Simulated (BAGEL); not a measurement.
**CBrF3 (bromofluoroform) at RI-MP2/def2-SVP (density fitting with cc-pvqz-jkfit)**

What is the energy change on altering one bond length of CBrF3 (bromofluoroform) at RI-MP2/def2-SVP (density fitting with cc-pvqz-jkfit)? 

The results are computed with BAGEL 1.2.2.

8 further runs of the same task are left out: 8 that didn't finish.

**1. The system as given**

CBrF3: 5 atoms, total charge 0, spin state singlet. SMILES: `FC(F)(F)Br`. The shape is that of a PBE0-D4/def2-TZVP optimisation.

Bond lengths: F1–C2 1.321 Å, C2–F3 1.321 Å, C2–F4 1.321 Å, C2–Br5 1.931 Å. Angles: F1–C2–F3 108.8°, F1–C2–F4 108.8°, F1–C2–Br5 110.1°, F3–C2–F4 108.8°, F3–C2–Br5 110.1°, F4–C2–Br5 110.1°.

**2. A single-point energy at RI-MP2/def2-SVP (density fitting with cc-pvqz-jkfit)**

The input, input.json:

```json
{ "bagel" : [

{
  "title" : "molecule",
  "basis" : "svp",
  "df_basis" : "cc-pvqz-jkfit",
  "angstrom" : "true",
  "geometry" : [
    { "atom" : "F", "xyz" : [       0.037000,       0.053990,       1.362470 ] },
    { "atom" : "C", "xyz" : [       0.040800,      -0.093400,       0.049910 ] },
    { "atom" : "F", "xyz" : [      -0.703820,      -1.138350,      -0.263400 ] },
    { "atom" : "F", "xyz" : [       1.279480,      -0.318030,      -0.349770 ] },
    { "atom" : "Br", "xyz" : [      -0.653460,       1.495800,      -0.799190 ] }
  ]
},

{
  "title" : "hf"
},

{
  "title" : "mp2",
  "ncore" : 13
}

]}
```

The run is started by

```
BAGEL_NUM_THREADS=1 BAGEL input.json > input.out
```

The program printed:

```text
* using 1 threads per process

  ===============================================================
  ===============================================================

  *** Geometry ***

  { "atom" : "F", "xyz" : [      0.069920,      0.102026,      2.574695 ] },
  { "atom" : "C", "xyz" : [      0.077101,     -0.176500,      0.094316 ] },
  { "atom" : "F", "xyz" : [     -1.330027,     -2.151170,     -0.497754 ] },
  { "atom" : "F", "xyz" : [      2.417867,     -0.600990,     -0.660970 ] },
  { "atom" : "Br", "xyz" : [     -1.234860,      2.826652,     -1.510250 ] },

  Number of auxiliary basis functions:      642

  Since a DF basis is specified, we compute 2- and 3-index integrals:
    o Being stored without compression. Storage requirement is 0.040 GB

  Number of basis functions:       88
  Number of electrons      :       68

    * METHOD: MOLECULE                             0.44

  *** RHF ***

  === Nuclear Repulsion ===
   368.3213080791

      * DIIS with orbital gradients will be used.

  === RHF iteration (svp) ===
      0      -2907.75666817          0.02133157           0.16
      1      -2907.90584340          0.01469076           0.15
      2      -2908.00375136          0.00100322           0.15
      3      -2908.00493089          0.00026392           0.15
      4      -2908.00499330          0.00006792           0.15
      5      -2908.00500037          0.00001804           0.15
      6      -2908.00500071          0.00000627           0.15
      7      -2908.00500074          0.00000128           0.15
      8      -2908.00500074          0.00000054           0.15
      9      -2908.00500074          0.00000029           0.15
     10      -2908.00500074          0.00000005           0.15
     11      -2908.00500074          0.00000001           0.15
     12      -2908.00500074          0.00000000           0.15
    * SCF iteration converged.

    * Permanent dipole moment:
           (    0.101891,    -0.233232,     0.124615) a.u.

    * METHOD: HF                                   2.21

  *** RHF ***

  === Nuclear Repulsion ===
   368.3213080791

      * DIIS with orbital gradients will be used.

  === RHF iteration (svp) ===
      0      -2908.00500074          0.00000000           0.15
    * SCF iteration converged.

    * Permanent dipole moment:
           (    0.101892,    -0.233232,     0.124615) a.u.

  === DF-MP2 calculation ===

    * freezing 13 orbitals
    * 3-index integral transformation done
    * assembly done

      MP2 correlation energy:   -0.9114471788      0.09

      MP2 total energy:       -2908.9164479193

    * METHOD: MP2                                  0.40

  ===============================================================
```

Run time: 3.3 s. Hardware: 1 thread of Arm Neoverse V1, shared host; peak memory 0.16 GiB.

**3. The distorted shape**

The input, input.json:

```json
{ "bagel": [

{
  "title": "molecule",
  "basis": "svp",
  "df_basis": "cc-pvqz-jkfit",
  "angstrom": true,
  "geometry": [
    { "atom": "F", "xyz": [    0.260412,    0.367511,    1.456474 ] },
    { "atom": "C", "xyz": [    0.264212,    0.220121,    0.143914 ] },
    { "atom": "F", "xyz": [   -0.703820,   -1.138350,   -0.263400 ] },
    { "atom": "F", "xyz": [    1.502892,   -0.004509,   -0.255766 ] },
    { "atom": "Br", "xyz": [   -0.430048,    1.809321,   -0.705186 ] }
  ]
},
{
  "title": "hf"
},
{
  "title": "mp2",
  "ncore": 13
}

]}
```

The run is started by

```
BAGEL_NUM_THREADS=1 BAGEL input.json > input.out
```

The program printed:

```text
* using 1 threads per process

  ===============================================================
  ===============================================================

  *** Geometry ***

  { "atom" : "F", "xyz" : [      0.492107,      0.694495,      2.752337 ] },
  { "atom" : "C", "xyz" : [      0.499288,      0.415968,      0.271958 ] },
  { "atom" : "F", "xyz" : [     -1.330027,     -2.151170,     -0.497754 ] },
  { "atom" : "F", "xyz" : [      2.840054,     -0.008521,     -0.483328 ] },
  { "atom" : "Br", "xyz" : [     -0.812673,      3.419121,     -1.332608 ] },

  Number of auxiliary basis functions:      642

  Since a DF basis is specified, we compute 2- and 3-index integrals:
    o Being stored without compression. Storage requirement is 0.040 GB

  Number of basis functions:       88
  Number of electrons      :       68

    * METHOD: MOLECULE                             0.43

  *** RHF ***

  === Nuclear Repulsion ===
   351.6626030094

      * DIIS with orbital gradients will be used.

  === RHF iteration (svp) ===
      0      -2907.59498569          0.02345874           0.17
      1      -2907.72355447          0.01967645           0.16
      2      -2907.92171019          0.00151775           0.16
      3      -2907.92398170          0.00073234           0.16
      4      -2907.92450417          0.00015248           0.17
      5      -2907.92454471          0.00005753           0.16
      6      -2907.92454966          0.00002382           0.17
      7      -2907.92455065          0.00000634           0.16
      8      -2907.92455073          0.00000282           0.15
      9      -2907.92455074          0.00000143           0.15
     10      -2907.92455075          0.00000057           0.16
     11      -2907.92455075          0.00000018           0.16
     12      -2907.92455075          0.00000008           0.17
     13      -2907.92455075          0.00000004           0.17
     14      -2907.92455075          0.00000002           0.17
     15      -2907.92455075          0.00000001           0.17
    * SCF iteration converged.

    * Permanent dipole moment:
           (   -0.228655,    -0.935406,     0.037315) a.u.

    * METHOD: HF                                   2.88

  *** RHF ***

  === Nuclear Repulsion ===
   351.6626030094

      * DIIS with orbital gradients will be used.

  === RHF iteration (svp) ===
      0      -2907.92455075          0.00000000           0.16
    * SCF iteration converged.

    * Permanent dipole moment:
           (   -0.228656,    -0.935406,     0.037315) a.u.

  === DF-MP2 calculation ===

    * freezing 13 orbitals
    * 3-index integral transformation done
    * assembly done

      MP2 correlation energy:   -0.9333438210      0.10

      MP2 total energy:       -2908.8578945666

    * METHOD: MP2                                  0.44

  ===============================================================
```

Run time: 3.9 s. Hardware: 1 thread of Arm Neoverse V1, shared host; peak memory 0.16 GiB.

**4. Outcome**

At RI-MP2/def2-SVP (density fitting with cc-pvqz-jkfit), 13 core orbitals frozen:

```
                                                         quantity           value
                                        first shape: total energy  -2908.91645 Eh
        first shape: correlation energy (13 core orbitals frozen)      -911.4 mEh
                                    distorted shape: total energy  -2908.85789 Eh
    distorted shape: correlation energy (13 core orbitals frozen)      -933.3 mEh
energy change with the C2–F3 bond stretched from 1.321 to 1.717 Å        1.593 eV
```

**Reading.** With the C2–F3 bond stretched from 1.321 to 1.717 Å the energy rises by 1.59 eV (37 kcal/mol). The first shape isn't relaxed at this level, so the change isn't measured from a minimum.
